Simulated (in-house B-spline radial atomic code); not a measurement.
# Db⁹⁶⁺: excited configurations in jj coupling

How much energy does it take to promote electrons of Db⁹⁶⁺ to other shells? Each configuration is solved by itself and compared with the reference.

The numbers are computed with in-house B-spline radial atomic code version 1 (Dirac-Hartree-Fock, average of configuration, Fermi nucleus, basis-set limit), except any that are marked as measured or tabulated.

## Step 1: The atom as given

| Quantity | Value |
| --- | --- |
| element | dubnium (Z = 105) |
| charge | +96 |
| electrons | 9 |
| configuration | 1s2 2s2 2p-2 2p+3 |
| Hamiltonian | Dirac-Coulomb |
| nucleus | Fermi, rms radius 5.960 fm |

In configurations, a minus sign after the shell means j = l − 1/2 and a plus sign j = l + 1/2; the count of electrons follows.

The run's settings:

```ini
Z = 105
electrons = 9.0
configuration = 1s2 2s2 2p-2 2p+3
hamiltonian = dirac
method = hf
spin_polarised = False
nucleus = fermi
rms_radius = 5.959947587995139
mass_number = 268
atomic_mass = 268.125669
speed_of_light = 137.035999084
```

This reference run was done before. Its total energy is -23750.234314 hartree, and its levels are (the highest eight at most):

| orbital | occupation | energy (eV) | <r> (bohr) |
| --- | --- | --- | --- |
| 1s1/2 | 2 | -173805.5 | 0.01104 |
| 2s1/2 | 2 | -42986.7 | 0.04476 |
| 2p1/2 | 2 | -42236.0 | 0.03534 |
| 2p3/2 | 3 | -34365.7 | 0.04694 |

## Step 2: Configuration 1s2 2s1 2p-2 2p+3 4s1

Settings: those of step 1 with these lines changed.

```diff
@@ -2,3 +2,3 @@
 electrons = 9.0
-configuration = 1s2 2s2 2p-2 2p+3
+configuration = 1s2 2s1 2p-2 2p+3 4s1
 hamiltonian = dirac
```

The program writes no log. Results of the run, from its result record (rounded, main fields):

```text
{
  "status": "converged",
  "iterations": 13,
  "energy [hartree]": {"total": -22519.5835127, "kinetic": 32977.4417846, "nuclear": -56301.0642054, "coulomb": 966.82134324, "exact_exchange": -162.782435198},
  "breit [hartree]": {"gaunt": 40.87279, "retardation": -3.00502, "frequency_dependence": -1.117316},
  "qed [hartree]": {"self_energy": 53.72328, "uehling": -17.23427, "wichmann_kroll": 1.048193},
  "recoil [hartree]": 0.03128981,
  "total_with_corrections [hartree]": -22445.2645676,
  "orbitals [hartree, bohr; first row names the columns]": [
    ["name", "occ", "eps", "<r>"],
    ["1s1/2", 2.0, -6408.0855, 0.011043],
    ["2s1/2", 1.0, -1573.9933, 0.045561],
    ["2p1/2", 2.0, -1566.3825, 0.035194],
    ["2p3/2", 3.0, -1274.5175, 0.046752],
    ["4s1/2", 1.0, -369.06277, 0.20577]
  ],
  "sum_r [bohr^k]": {"-1": 536.6092, "1": 0.4840616, "2": 0.06246613},
  "energy_minus_base [hartree]": 1230.6508,
  "energy_minus_base_with_corrections [hartree]": 1225.06205
}
```

Wall time 0.33 s (1 thread, shared host).

energy_minus_base is the energy less that of the reference run.

## Step 3: 1s2 2s2 2p-2 2p+2 5f+1

Settings: those of step 2 with these lines changed.

```diff
@@ -2,3 +2,3 @@
 electrons = 9.0
-configuration = 1s2 2s1 2p-2 2p+3 4s1
+configuration = 1s2 2s2 2p-2 2p+2 5f+1
 hamiltonian = dirac
```

Main fields:

```text
{
  "status": "converged",
  "iterations": 7,
  "energy [hartree]": {"total": -22677.6062865, "kinetic": 33950.4180052, "nuclear": -57417.970039, "coulomb": 965.224493124, "exact_exchange": -175.278745813},
  "breit [hartree]": {"gaunt": 41.01294, "retardation": -2.740861, "frequency_dependence": -0.6591169},
  "qed [hartree]": {"self_energy": 56.9842, "uehling": -18.45668, "wichmann_kroll": 1.116663},
  "recoil [hartree]": 0.03338474,
  "total_with_corrections [hartree]": -22600.3157533,
  "orbitals [hartree, bohr; first row names the columns]": [
    ["name", "occ", "eps", "<r>"],
    ["1s1/2", 2.0, -6408.6375, 0.011039],
    ["2s1/2", 2.0, -1593.4479, 0.044635],
    ["2p1/2", 2.0, -1569.0193, 0.035204],
    ["2p3/2", 2.0, -1277.6297, 0.046735],
    ["5f7/2", 1.0, -190.19178, 0.31948]
  ],
  "sum_r [bohr^k]": {"-1": 547.2783, "1": 0.5947019, "2": 0.1297278},
  "energy_minus_base [hartree]": 1072.62803,
  "energy_minus_base_with_corrections [hartree]": 1070.01086
}
```

Wall time 0.24 s (1 thread, shared host).

## Step 4: Configuration 1s2 2s2 2p-2 2p+2 5g-1

Settings: those of step 3 with these lines changed.

```diff
@@ -2,3 +2,3 @@
 electrons = 9.0
-configuration = 1s2 2s2 2p-2 2p+2 5f+1
+configuration = 1s2 2s2 2p-2 2p+2 5g-1
 hamiltonian = dirac
```

Main fields:

```text
{
  "status": "converged",
  "iterations": 7,
  "energy [hartree]": {"total": -22677.5152444, "kinetic": 33950.4380619, "nuclear": -57417.9668908, "coulomb": 965.252477231, "exact_exchange": -175.238892809},
  "breit [hartree]": {"gaunt": 41.00803, "retardation": -2.738823, "frequency_dependence": -0.6595514},
  "qed [hartree]": {"self_energy": 56.981, "uehling": -18.4568, "wichmann_kroll": 1.11667},
  "recoil [hartree]": 0.03338416,
  "total_with_corrections [hartree]": -22600.2313397,
  "orbitals [hartree, bohr; first row names the columns]": [
    ["name", "occ", "eps", "<r>"],
    ["1s1/2", 2.0, -6408.6389, 0.011039],
    ["2s1/2", 2.0, -1593.4356, 0.044634],
    ["2p1/2", 2.0, -1569.0156, 0.035203],
    ["2p3/2", 2.0, -1277.6103, 0.046732],
    ["5g7/2", 1.0, -190.10072, 0.27848]
  ],
  "sum_r [bohr^k]": {"-1": 547.2783, "1": 0.5536974, "2": 0.09848299},
  "energy_minus_base [hartree]": 1072.71907,
  "energy_minus_base_with_corrections [hartree]": 1070.09528
}
```

Wall time 0.24 s (1 thread, shared host).

## Step 5: 1s2 2s2 2p-1 2p+3 6d+1

Settings: those of step 4 with these lines changed.

```diff
@@ -2,3 +2,3 @@
 electrons = 9.0
-configuration = 1s2 2s2 2p-2 2p+2 5g-1
+configuration = 1s2 2s2 2p-1 2p+3 6d+1
 hamiltonian = dirac
```

Main fields:

```text
{
  "status": "converged",
  "iterations": 7,
  "energy [hartree]": {"total": -22331.8633006, "kinetic": 32666.7748094, "nuclear": -55742.9827283, "coulomb": 906.782971675, "exact_exchange": -162.43835335},
  "breit [hartree]": {"gaunt": 37.78462, "retardation": -2.785156, "frequency_dependence": -1.13832},
  "qed [hartree]": {"self_energy": 56.67194, "uehling": -18.14994, "wichmann_kroll": 1.094366},
  "recoil [hartree]": 0.03533079,
  "total_with_corrections [hartree]": -22258.3504551,
  "orbitals [hartree, bohr; first row names the columns]": [
    ["name", "occ", "eps", "<r>"],
    ["1s1/2", 2.0, -6420.1834, 0.011032],
    ["2s1/2", 2.0, -1597.5651, 0.044581],
    ["2p1/2", 1.0, -1575.2551, 0.035118],
    ["2p3/2", 3.0, -1281.0706, 0.04666],
    ["6d5/2", 1.0, -133.55481, 0.51215]
  ],
  "sum_r [bohr^k]": {"-1": 531.3206, "1": 0.7984711, "2": 0.311421},
  "energy_minus_base [hartree]": 1418.37101,
  "energy_minus_base_with_corrections [hartree]": 1411.97616
}
```

Run time: 0.26 s. Hardware: 1 thread, shared host.

## Step 6: Configuration 1s2 2s1 2p-2 2p+3 3s1

Settings: those of step 5 with these lines changed.

```diff
@@ -2,3 +2,3 @@
 electrons = 9.0
-configuration = 1s2 2s2 2p-1 2p+3 6d+1
+configuration = 1s2 2s1 2p-2 2p+3 3s1
 hamiltonian = dirac
```

Main fields:

```text
{
  "status": "converged",
  "iterations": 16,
  "energy [hartree]": {"total": -22821.2367199, "kinetic": 33464.6098359, "nuclear": -57126.8239563, "coulomb": 1005.03250439, "exact_exchange": -164.055103879},
  "breit [hartree]": {"gaunt": 41.40152, "retardation": -3.07528, "frequency_dependence": -1.109173},
  "qed [hartree]": {"self_energy": 54.42023, "uehling": -17.46403, "wichmann_kroll": 1.061005},
  "recoil [hartree]": 0.03180837,
  "total_with_corrections [hartree]": -22745.9706461,
  "orbitals [hartree, bohr; first row names the columns]": [
    ["name", "occ", "eps", "<r>"],
    ["1s1/2", 2.0, -6402.4413, 0.011044],
    ["2s1/2", 1.0, -1490.531, 0.041978],
    ["2p1/2", 2.0, -1561.7501, 0.035214],
    ["2p3/2", 3.0, -1270.276, 0.046785],
    ["3s1/2", 1.0, -750.51762, 0.11281]
  ],
  "sum_r [bohr^k]": {"-1": 544.4796, "1": 0.3876661, "2": 0.02799861},
  "energy_minus_base [hartree]": 928.997594,
  "energy_minus_base_with_corrections [hartree]": 924.355972
}
```

Wall time 0.39 s (1 thread, shared host).

## Step 7: 1s2 2s2 2p-1 2p+4

Settings: those of step 6 with these lines changed.

```diff
@@ -2,3 +2,3 @@
 electrons = 9.0
-configuration = 1s2 2s1 2p-2 2p+3 3s1
+configuration = 1s2 2s2 2p-1 2p+4
 hamiltonian = dirac
```

Main fields:

```text
{
  "status": "converged",
  "iterations": 7,
  "energy [hartree]": {"total": -23463.305086, "kinetic": 33868.4830519, "nuclear": -58217.2257444, "coulomb": 1074.53965009, "exact_exchange": -189.10204355},
  "breit [hartree]": {"gaunt": 41.15765, "retardation": -3.299051, "frequency_dependence": -1.546629},
  "qed [hartree]": {"self_energy": 57.14256, "uehling": -18.13536, "wichmann_kroll": 1.094164},
  "recoil [hartree]": 0.03588332,
  "total_with_corrections [hartree]": -23386.8558589,
  "orbitals [hartree, bohr; first row names the columns]": [
    ["name", "occ", "eps", "<r>"],
    ["1s1/2", 2.0, -6397.5634, 0.011036],
    ["2s1/2", 2.0, -1582.6017, 0.044707],
    ["2p1/2", 1.0, -1557.1476, 0.03525],
    ["2p3/2", 4.0, -1265.0974, 0.046863]
  ],
  "sum_r [bohr^k]": {"-1": 554.8842, "1": 0.334186, "2": 0.01751361},
  "energy_minus_base [hartree]": 286.929228,
  "energy_minus_base_with_corrections [hartree]": 283.470759
}
```

Wall time 0.15 s (1 thread, shared host).

## Step 8: The excitation energies

| net move | configuration | energy above the reference (eV) | with Breit, QED, recoil (eV) | largest <r> (bohr) |
| --- | --- | --- | --- | --- |
| 2p1/2 → 2p3/2 | 1s2 2s2 2p-1 2p+4 | 7807.74 | 7713.63 | 0.0469 |
| 2s → 3s | 1s2 2s1 2p-2 2p+3 3s1 | 25279.3 | 25153.0 | 0.113 |
| 2p3/2 → 5f7/2 | 1s2 2s2 2p-2 2p+2 5f+1 | 29187.7 | 29116.5 | 0.319 |
| 2p3/2 → 5g7/2 | 1s2 2s2 2p-2 2p+2 5g-1 | 29190.2 | 29118.8 | 0.278 |
| 2s → 4s | 1s2 2s1 2p-2 2p+3 4s1 | 33487.7 | 33335.6 | 0.206 |
| 2p1/2 → 6d5/2 | 1s2 2s2 2p-1 2p+3 6d+1 | 38595.8 | 38421.8 | 0.512 |

The energies run from 7807.74 eV (2p1/2 → 2p3/2) to 38595.8 eV (2p1/2 → 6d5/2). 1 of them lies more than 2 % above the ionisation threshold that Koopmans' theorem gives (34365.7 eV), where such states can decay by emitting an electron. Two partly filled shells share a symmetry and can mix in the average, which may lower the energy, for: 2s → 3s; 2s → 4s. These are averages over configurations, without correlation, not spectroscopic levels.
